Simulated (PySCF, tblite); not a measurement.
# C5H11GeNO: geometry, infrared bands and NMR shifts

Wanted: the infrared bands and NMR shifts of C5H11GeNO (`CNC(=O)C/C=[CH]\[GeH3]`), by calculation.

Programs: tblite 0.8.0 and PySCF 2.14.0, with density-fitted response routines of our own. Each step states its level of theory. These are calculated values for one molecule in the gas phase, unless marked as measured. Atoms count from 0, in the outputs and in this text.

### Step 1. The starting structure

19 atoms, charge 0, multiplicity 1; geometry from: force field or distance geometry start.

Bonds of the start (Å): C0–N1 1.46, N1–C2 1.44, C2–O3 1.25, C2–C4 1.50, C4–C5 1.51, C5–C6 1.34, C6–Ge7 1.93, C0–H8 1.11, C0–H9 1.11, C0–H10 1.12, N1–H11 1.04, C4–H12 1.11, C4–H13 1.12, C5–H14 1.08, C6–H15 1.09, Ge7–H16 1.55, Ge7–H17 1.54, Ge7–H18 1.55.

### Step 2. Relaxing the molecule with GFN2-xTB

Job settings and geometry (Å):

```
{"job": {"kind": "relax", "xc": "GFN2-xTB", "basis": "xTB"}, "charge": 0, "multiplicity": 1}
C      2.602000     1.117600     0.461300
N      1.660900     0.092100     0.009500
C      0.704000    -0.487500     0.908900
O      0.660100    -0.128300     2.109000
C     -0.270700    -1.521500     0.414100
C     -1.700100    -1.107900     0.662800
C     -2.350300    -0.170700    -0.046800
Ge    -1.571900     0.810100    -1.513500
H      3.250800     1.425500    -0.380700
H      3.225200     0.727300     1.287900
H      2.024100     2.004300     0.818300
H      1.701200    -0.231000    -0.974400
H     -0.073400    -2.466700     0.958900
H     -0.116500    -1.724300    -0.677700
H     -2.231800    -1.601500     1.468900
H     -3.386800     0.043800     0.221000
H     -1.052900    -0.182400    -2.584700
H     -0.420100     1.692500    -1.008000
H     -2.663900     1.717800    -2.142200
```

Started as:

```bash
> OMP_NUM_THREADS=1 python probes_run.py task.json out
```

This one command runs all jobs of the session in turn.

Output:

```text
step      E/eV     max force
  0    -685.04892    3.055
  1    -685.22676    2.913
  2    -685.31429    0.761
  3    -685.35790    0.526
  4    -685.38992    0.550
  5    -685.40182    0.331
  6    -685.42071    0.420
  7    -685.43037    0.233
  8    -685.43733    0.204
  9    -685.44611    0.262
 10    -685.45409    0.287
 11    -685.45971    0.232
 12    -685.46287    0.114
 13    -685.46516    0.167
 14    -685.46707    0.166
 15    -685.46845    0.095
 16    -685.46954    0.078
 17    -685.47053    0.093
 18    -685.47136    0.098
 19    -685.47199    0.055
 20    -685.47251    0.058
 21    -685.47305    0.069
 22    -685.47362    0.096
 23    -685.47417    0.087
 24    -685.47467    0.069
 25    -685.47511    0.071
 26    -685.47550    0.074
 27    -685.47582    0.056
 28    -685.47609    0.036
 29    -685.47637    0.043
 30    -685.47672    0.057
 31    -685.47712    0.063
 32    -685.47750    0.054
 33    -685.47787    0.043
 34    -685.47832    0.061
 35    -685.47899    0.087
 36    -685.48007    0.111
 37    -685.48157    0.123
 38    -685.48320    0.097
 39    -685.48467    0.082
 40    -685.48590    0.078
 41    -685.48724    0.098
 42    -685.48886    0.096
 43    -685.49061    0.098
 44    -685.49196    0.195
 45    -685.49302    0.199
 46    -685.49455    0.133
 47    -685.49646    0.090
 48    -685.49798    0.098
 49    -685.50004    0.115
 50    -685.50214    0.123
 51    -685.50426    0.190
 52    -685.50755    0.131
 53    -685.51161    0.159
 54    -685.51775    0.385
 55    -685.51870    0.218
 56    -685.52157    0.125
 57    -685.52407    0.228
 58    -685.52591    0.183
 59    -685.52855    0.102
 60    -685.53081    0.115
 61    -685.53260    0.140
 62    -685.53344    0.127
 63    -685.53470    0.119
 64    -685.53616    0.207
 65    -685.53809    0.131
 66    -685.54017    0.107
 67    -685.54183    0.193
 68    -685.54396    0.217
 69    -685.54649    0.195
 70    -685.54861    0.144
 71    -685.54947    0.160
 72    -685.55082    0.096
 73    -685.55229    0.138
 74    -685.55437    0.199
 75    -685.55775    0.216
 76    -685.56216    0.182
 77    -685.56695    0.128
 78    -685.57037    0.110
 79    -685.57204    0.157
 80    -685.56910    0.507
 81    -685.57444    0.107
 82    -685.57543    0.112
 83    -685.57752    0.113
 84    -685.57903    0.076
 85    -685.58001    0.095
 86    -685.58116    0.101
 87    -685.58248    0.087
 88    -685.58378    0.094
 89    -685.58471    0.079
 90    -685.58535    0.048
 91    -685.58592    0.057
 92    -685.58656    0.057
 93    -685.58719    0.059
 94    -685.58772    0.075
 95    -685.58810    0.044
 96    -685.58846    0.046
 97    -685.58881    0.052
 98    -685.58913    0.048
 99    -685.58944    0.070
100    -685.58987    0.067
101    -685.59039    0.048
102    -685.59089    0.038
103    -685.59125    0.034
104    -685.59157    0.045
105    -685.59195    0.050
106    -685.59243    0.054
107    -685.59292    0.052
108    -685.59326    0.038
109    -685.59350    0.041
110    -685.59373    0.041
111    -685.59403    0.045
112    -685.59439    0.034
113    -685.59469    0.039
114    -685.59492    0.042
115    -685.59517    0.046
116    -685.59548    0.050
117    -685.59583    0.046
118    -685.59615    0.039
119    -685.59637    0.034
120    -685.59652    0.025
121    -685.59662    0.023
122    -685.59673    0.025
123    -685.59684    0.023
124    -685.59693    0.023
125    -685.59698    0.017
126    -685.59702    0.015
127    -685.59706    0.013
128    -685.59709    0.015
129    -685.59711    0.013
130    -685.59714    0.010
131    -685.59717    0.012
132    -685.59719    0.011
133    -685.59721    0.013
134    -685.59723    0.011
135    -685.59725    0.011
136    -685.59726    0.009
```

Along the way: (not every step is listed)

```tsv
step	energy from step 0 (eV)	largest force (eV/Å)
0	0.0000	3.0546
1	-0.1778	2.9126
2	-0.2654	0.7609
3	-0.3090	0.5261
4	-0.3410	0.5499
5	-0.3529	0.3309
6	-0.3718	0.4201
7	-0.3815	0.2328
8	-0.3884	0.2041
20	-0.4236	0.0576
32	-0.4286	0.0543
44	-0.4430	0.1954
56	-0.4727	0.1251
68	-0.4950	0.2169
80	-0.5202	0.5074
92	-0.5376	0.0565
104	-0.5427	0.0454
116	-0.5466	0.0500
128	-0.5482	0.0145
131	-0.5483	0.0118
132	-0.5483	0.0110
133	-0.5483	0.0134
134	-0.5483	0.0114
135	-0.5483	0.0114
136	-0.5483	0.0090
```

Close pairs (by a distance rule), those that changed most:

```tsv
bond	before (Å)	after (Å)	change (Å)
N1–C2	1.435	1.348	-0.087
Ge7–H18	1.553	1.492	-0.061
Ge7–H16	1.550	1.499	-0.051
C2–O3	1.253	1.210	-0.043
Ge7–H17	1.536	1.502	-0.034
C4–H13	1.121	1.091	-0.030
N1–H11	1.036	1.009	-0.027
C2–C4	1.505	1.531	+0.026
```

The next job starts from the end point, and lists it.

### Step 3. Harmonic vibrations with GFN2-xTB

Job settings and geometry (Å):

```
{"job": {"kind": "ir", "xc": "GFN2-xTB", "basis": "xTB"}, "charge": 0, "multiplicity": 1}
C      2.413227     1.108687     0.667537
N      1.354538     0.230877     0.235510
C      0.977206    -0.857694     0.936177
O      1.509904    -1.215517     1.962378
C     -0.219231    -1.583646     0.315453
C     -1.459204    -0.857873     0.720321
C     -2.088646     0.056308    -0.009215
Ge    -1.654603     0.703021    -1.787692
H      3.218717     1.135047    -0.068926
H      2.796296     0.716954     1.608561
H      2.037187     2.121692     0.822876
H      0.855679     0.476379    -0.606770
H     -0.232065    -2.601337     0.705313
H     -0.116463    -1.601096    -0.770994
H     -1.819971    -1.097145     1.714292
H     -2.964531     0.527113     0.422122
H     -0.857631    -0.250326    -2.625799
H     -0.853048     1.971419    -1.716796
H     -2.907165     1.026386    -2.531809
```

Output:

```text
mode    cm-1     km/mol
  1      28.6      7.51
  2      55.2      5.14
  3      95.3      0.25
  4     116.3      0.13
  5     125.6      0.13
  6     156.7      2.38
  7     193.3      8.70
  8     265.0      4.62
  9     326.8      6.66
 10     405.6     10.91
 11     436.4      7.40
 12     469.7     67.10
 13     512.4     59.88
 14     524.1     76.80
 15     604.3      8.17
 16     651.2     68.24
 17     672.7     52.07
 18     768.4     79.51
 19     795.0    429.91
 20     866.1     77.98
 21     878.9    116.82
 22     887.0      4.74
 23     933.5      1.93
 24     961.5      2.69
 25    1021.2     23.35
 26    1077.8     65.04
 27    1108.3      1.06
 28    1109.1     19.30
 29    1140.4      2.38
 30    1207.9     64.53
 31    1232.7      5.77
 32    1238.7     26.52
 33    1319.3      6.67
 34    1393.3      5.18
 35    1421.4    162.62
 36    1447.3      3.70
 37    1462.2     11.77
 38    1483.1     12.74
 39    1659.5    103.56
 40    1759.1    534.78
 41    1956.7    188.79
 42    2025.9    478.12
 43    2078.0    443.42
 44    2969.8     26.86
 45    2972.1     25.49
 46    2986.1     39.06
 47    3009.6      4.74
 48    3012.9     31.13
 49    3033.9      3.61
 50    3035.5     57.38
 51    3420.4      4.83
```

The strongest bands and the atoms that carry them (share of the mass-weighted mode):

```tsv
cm⁻¹	km/mol	atoms
795	429.9	H16 35 %, H17 33 %, H18 27 %
879	116.8	H17 49 %, H18 36 %, H16 12 %
1421	162.6	N1 38 %, H11 20 %, C2 19 %
1660	103.6	C5 53 %, C6 41 %
1759	534.8	C2 64 %, O3 32 %
1957	188.8	H17 54 %, H16 34 %, H18 11 %
2026	478.1	H16 54 %, H17 42 %
2078	443.4	H18 85 %, H16 10 %
```

### Step 4. Nuclear shieldings: PBE0/pcSseg-1

The job, as its differences from that of step 3:

```diff
@@ -1,2 +1,2 @@
-{"job": {"kind": "ir", "xc": "GFN2-xTB", "basis": "xTB"}, "charge": 0, "multiplicity": 1}
+{"job": {"kind": "nmr", "xc": "PBE0", "basis": "pcSseg-1"}, "charge": 0, "multiplicity": 1}
 C      2.413227     1.108687     0.667537
```

Level: GIAO PBE0/pcSseg-1 NMR shielding, non-relativistic, gas phase.

Output:

```text
coarse grid: 70808 points
cycle   1  E = -2403.0270833934  dE =  4.393e-01  |g| = 1.185e+00  |ddm| = 3.953e+00
cycle   2  E = -2402.5192170086  dE =  5.079e-01  |g| = 1.959e+00  |ddm| = 2.503e+00
cycle   3  E = -2403.1745160955  dE = -6.553e-01  |g| = 4.491e-01  |ddm| = 2.081e+00
cycle   4  E = -2403.2095410697  dE = -3.502e-02  |g| = 9.513e-02  |ddm| = 3.592e-01
cycle   5  E = -2403.2107267612  dE = -1.186e-03  |g| = 2.704e-02  |ddm| = 7.288e-02
cycle   6  E = -2403.2108669507  dE = -1.402e-04  |g| = 9.276e-03  |ddm| = 2.361e-02
cycle   7  E = -2403.2108829208  dE = -1.597e-05  |g| = 2.329e-03  |ddm| = 7.979e-03
cycle   8  E = -2403.2108839989  dE = -1.078e-06  |g| = 9.337e-04  |ddm| = 2.374e-03
final grid: 150376 points
cycle   9  E = -2403.2109603688  dE =  3.861e-07  |g| = 1.714e-03  |ddm| = 2.919e-03
cycle  10  E = -2403.2109585972  dE =  1.772e-06  |g| = 3.273e-03  |ddm| = 3.791e-03
cycle  11  E = -2403.2109610479  dE = -2.451e-06  |g| = 1.684e-04  |ddm| = 2.545e-03
cycle  12  E = -2403.2109610531  dE = -5.286e-09  |g| = 3.406e-05  |ddm| = 1.378e-04
cycle  13  E = -2403.2109610534  dE = -2.487e-10  |g| = 8.225e-06  |ddm| = 3.174e-05
converged SCF energy = -2403.2109610534

GIAO shielding tensors (ppm)
atom      isotropic    diamagn.    paramagn.     s11        s22        s33       span
  0 C      160.531     242.755     -82.224    131.654    161.858    188.083     56.429
  1 N      146.403     331.221    -184.819     65.741    161.494    211.972    146.231
  2 C       17.553     249.337    -231.784    -71.415     34.122     89.953    161.368
  3 O      -75.506     399.640    -475.146   -388.661   -173.981    336.124    724.785
  4 C      139.178     253.392    -114.214    122.019    132.561    162.954     40.935
  5 C       29.846     255.596    -225.750    -95.859     28.747    156.650    252.508
  6 C       61.177     259.653    -198.477    -41.380     61.541    163.369    204.750
  7 Ge    1609.616    2757.204   -1147.588   1554.433   1571.157   1703.258    148.825
  8 H       29.257      27.473       1.785     23.739     27.317     36.716     12.977
  9 H       27.486      28.844      -1.358     22.931     27.395     32.131      9.200
 10 H       29.309      29.038       0.271     23.534     28.184     36.211     12.677
 11 H       27.294      38.622     -11.328     18.962     28.676     34.244     15.281
 12 H       28.671      30.867      -2.196     25.752     26.978     33.283      7.531
 13 H       28.734      33.366      -4.632     25.936     29.721     30.544      4.607
 14 H       24.420      31.141      -6.721     21.258     24.400     27.602      6.344
 15 H       25.782      31.050      -5.268     22.761     26.214     28.372      5.611
 16 H       27.658      30.111      -2.453     21.267     23.838     37.869     16.602
 17 H       27.842      30.467      -2.625     20.924     23.545     39.058     18.134
 18 H       27.953      28.938      -0.985     21.215     22.247     40.396     19.181
```

Run time: 61 s. Hardware: 1 thread of Arm Neoverse V1, shared host; peak memory 0.96 GiB.

Shifts follow as δ = σ(reference) − σ, with reference shieldings (ppm) from runs at the same level and on the same kind of geometry: ¹H TMS 31.72, ¹³C TMS 186.9, ¹⁵N NH3 267.7, ¹⁷O H2O 336.1, ⁷³Ge GeMe4 1331. The references are single molecules in the gas phase, so shifts against H2O, NH3, PH3, H3PO4 or CFCl3 are not on the usual liquid scales and can be off by tens of ppm. Atoms listed in one row are averaged.

```tsv
atoms	environment	σ (ppm)	δ (ppm)
C2	amide carbonyl carbon	17.6	169.4
C5	alkene CH	29.8	157.1
C6	alkene CH	61.2	125.7
C4	sp3 CH2 α to a carbonyl	139.2	47.7
C0	methyl carbon bonded to N	160.5	26.4
H14	hydrogen on an alkene CH	24.42	7.30
H15	hydrogen on an alkene CH	25.78	5.93
H11	hydrogen on an amide-type nitrogen	27.29	4.42
H16, H17, H18	hydrogen on a germanium bonded to C	27.82	3.90
H8, H9, H10	hydrogen on a methyl carbon bonded to N	28.68	3.03
H12, H13	hydrogen on an sp3 CH2 α to a carbonyl	28.70	3.01
N1	amide-type nitrogen	146.4	121.3
O3	amide-type carbonyl oxygen	-75.5	411.6
Ge7	germanium bonded to C, 3 H	1610	-279
```

Charges from the same density, by scheme (e):

```tsv
atoms	Mulliken	IAO	Hirshfeld	ESP fit
C0	-0.09	-0.32	-0.06	-0.16
N1	-0.52	-0.33	-0.10	-0.31
C2	0.42	0.44	0.17	0.49
O3	-0.43	-0.50	-0.29	-0.51
C4	-0.21	-0.32	-0.08	-0.23
C5	-0.11	-0.10	-0.03	-0.03
C6	-0.43	-0.41	-0.14	-0.40
Ge7	0.23	0.45	0.30	0.34
```

Mayer bond orders: C0–N1 0.94, N1–C2 1.15, C2–O3 1.92, C2–C4 0.94, C4–C5 1.06, C5–C6 1.88, C6–Ge7 0.89.

Orbitals, density, ELF and potential are computed afterwards from the orbital file.

Frontier orbitals at PBE0/pcSseg-1, with the share of their density that lies nearest to each atom:

```tsv
orbital	energy (eV)	lies on
HOMO	-7.13	O3 50 %; C6 13 %; C4, C5 about 7 % each
LUMO	-0.59	C5, C6 about 27 % each; H14, H15, H17 about 6 % each; C2 6 %
```

ELF in a plane through or near 7 of the atoms.

Ten even steps from ' ' (0.00) to '@' (1.00):
```
                                                        
                                                        
                                                        
                  ..      ..                            
              ..==##++..  ====                          
            ..==##%%##..  ++++::........                
            --##%%==##----==**##**==++++--              
            ::**%%##**::%%%%++@@##++**++==..            
              ..--==::++++##++**--==++++--..            
        ..====..  --%%%%==        --**++::              
        ..++##**--##--++##++    ::++==--::......        
          ..++##==##**##@@@@..  ::..**----%%@@@@**      
          ==%%@@%%==::++@@@@  ..::--++**--@@@@@@@@      
        ..%%@@@@@@==    ..    ##%%--....##@@@@@@@@      
          --%%%%**..        ++@@@@@@**--**@@@@@@**      
            ..::..          ##@@@@@@##..::++##++        
                            ..**####::                  
                                                        
                                                        
                                                        
```
The map spans 12.4 Å across and 10.2 Å up, centred on the molecule. Atoms in the plane (x, y in Å): N1 (-1.3, -0.3), C2 (-1.2, 1.0), O3 (-2.1, 1.8), Ge7 (2.2, -1.3), H8 (-3.0, -1.6), H11 (-0.6, -0.9), H18 (3.6, -1.7).

On the surface of density 0.002 e/bohr³ the electrostatic potential runs from -1.97 V near O3 to 1.46 V near H11.

### Step 5. What came out

```
                                                              quantity                                   value
                             strongest single infrared mode (GFN2-xTB)                   1759 cm⁻¹, 535 km/mol
                                          zero-point energy (GFN2-xTB)                           90.5 kcal/mol
                                ¹³C shifts against TMS (PBE0/pcSseg-1)     169.4, 157.1, 125.7, 47.7, 26.4 ppm
¹H shifts against TMS (PBE0/pcSseg-1, means over atoms taken as alike)  7.30, 5.93, 4.42, 3.90, 3.03, 3.01 ppm
                                ¹⁵N shifts against NH3 (PBE0/pcSseg-1)                               121.3 ppm
                                ¹⁷O shifts against H2O (PBE0/pcSseg-1)                               411.6 ppm
                             ⁷³Ge shifts against GeMe4 (PBE0/pcSseg-1)                                -279 ppm
                                 surface potential, least and greatest                      -1.97 V and 1.46 V
```

Over 136 steps the energy fell by 0.548 eV; of the close pairs, N1–C2 changed most, 1.435 to 1.348 Å. No mode is imaginary among the 51: a minimum at this level. The strongest single mode, at 1759 cm⁻¹, moves mainly C2 and O3. GFN2-xTB is a fitted tight-binding method: band positions and strengths are rough. Its intensities can rank the bands wrongly. At PBE0/pcSseg-1: The widest tensor belongs to O3: span 725 ppm, with a paramagnetic part of -475 ppm. By nearest atom (PBE0/pcSseg-1), the HOMO sits on O3 50 %; C6 13 % and the LUMO on C5, C6 about 27 % each; H14, H15, H17 about 6 % each. Spin-orbit coupling is left out, which matters for shieldings and couplings at and beside the heavy atoms.
